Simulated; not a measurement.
# SiSnH₄ClOF: two torsions

A grid of calculations on ClFH₄OSiSn, SMILES [OH][SnH]([Cl])[SiH2]F, to see where the energy is lowest and how it rises around there.

Computed with an electronic-structure code. Level: RKS B3LYP-D4/def2-SVP.

## 1. The starting structure

SMILES `[OH][SnH]([Cl])[SiH2]F`, 9 atoms, charge 0, spin multiplicity 1.

Atoms are counted from 1 here; the program's logs count them from 0.

Bond lengths: O1–Sn2 2.009 Å, O1–H6 0.978 Å, Sn2–Cl3 2.397 Å, Sn2–Si4 2.594 Å, Sn2–H7 1.724 Å, Si4–F5 1.644 Å, Si4–H8 1.502 Å, Si4–H9 1.502 Å. Angles: Sn2–O1–H6 110.7°, O1–Sn2–Cl3 107.7°, O1–Sn2–Si4 115.9°, O1–Sn2–H7 101.7°, Cl3–Sn2–Si4 97.6°, Cl3–Sn2–H7 108.6°, Si4–Sn2–H7 124.5°, Sn2–Si4–F5 110.5°, Sn2–Si4–H8 109.4°, Sn2–Si4–H9 108.4°, F5–Si4–H8 108.9°, F5–Si4–H9 109.0°, H8–Si4–H9 110.7°.

Geometry (Å):

```xyz
9
charge 0, multiplicity 1
O     1.4257    1.9062   -0.6116
Sn    1.0019   -0.0485   -0.4259
Cl    2.0294   -0.8269    1.5954
Si   -1.4507   -0.6210    0.1943
F    -2.4681   -0.1924   -1.0232
H     1.0900    2.4071    0.1578
H     1.8518   -0.7185   -1.7679
H    -1.5727   -2.0990    0.4320
H    -1.8189    0.1468    1.4319
```

This geometry comes from a loose relaxation at PBE in a small basis, which is not shown.

## 3. Plan of the scan

The axes are (1) dihedral H6–O1–Sn2–Si4: 8 values from −180 to 135 °, periodic; (2) dihedral O1–Sn2–Si4–F5: 8 values from −180 to 135 °, periodic.

Nothing else is relaxed (all other coordinates rigid). Energies count from the relaxed molecule at the same level. Points are written as (first, second).

(The set-up runs are not shown.)

## 4. Grid point (0°, −180°)

Contents of input.yaml:

```yaml
crystal:
  periodic: [false, false, false]
  atoms:
    - { symbol: O, position_ang: [1.382593, 1.894135, -0.587169] }
    - { symbol: Sn, position_ang: [0.994198, -0.05223, -0.416977] }
    - { symbol: Cl, position_ang: [3.100066, -1.176455, -0.274218] }
    - { symbol: Si, position_ang: [-0.035376, -0.761914, 1.853331] }
    - { symbol: F, position_ang: [-0.299994, -2.371321, 1.853457] }
    - { symbol: H, position_ang: [1.14824, 2.401338, 0.202996] }
    - { symbol: H, position_ang: [0.283006, -0.418722, -1.9315] }
    - { symbol: H, position_ang: [0.907152, -0.429689, 2.954602] }
    - { symbol: H, position_ang: [-1.333461, -0.059232, 2.036903] }
basis:
  gaussian: { orbitals: def2-SVP }
hamiltonian:
  xc: { name: B3LYP }
  dispersion: d4
output:
  forces: true
```

Command:

```console
$ dft run input.yaml --threads 1 --pin off --max-ram 2560MiB --backend cpu --events-out ev --progress --plain --runs-dir out
```

The session goes on with these runs: all other points of the grid.

**Question.** What will these runs give? Wanted: lowest point; highest computed point; dipole moment.

**Answer**, as computed:

| quantity | value |
| --- | --- |
| lowest point | (45°, 45°), 0.29 kcal/mol |
| highest computed point | (−45°, −135°), 4.61 kcal/mol above the lowest |
| dipole moment (D) | 0.60 at (135°, 90°) to 4.79 at (−90°, −90°); 2.04 at the lowest point |
| time for the whole task | 8.8 min on 1 thread, shared host |

**Reading.** The lowest computed point is at (45°, 45°), 0.29 kcal/mol from the relaxed molecule at the same level. Higher local minima lie near (45°, −45°) (0.44 kcal/mol above the lowest at that grid point); (45°, −180°) (0.70 kcal/mol above the lowest at that grid point). The highest computed point, (−45°, −135°), lies 4.61 kcal/mol above the lowest. On the interpolated surface the easiest way out of the lowest well to the well at (45°, −45°) passes a barrier of about 0.92 kcal/mol. Round the minimum the two coordinates are nearly uncoupled.

Hardware for the timed run behind this: one thread of Arm Neoverse V2. The machine was shared with other jobs. The program was a development build.
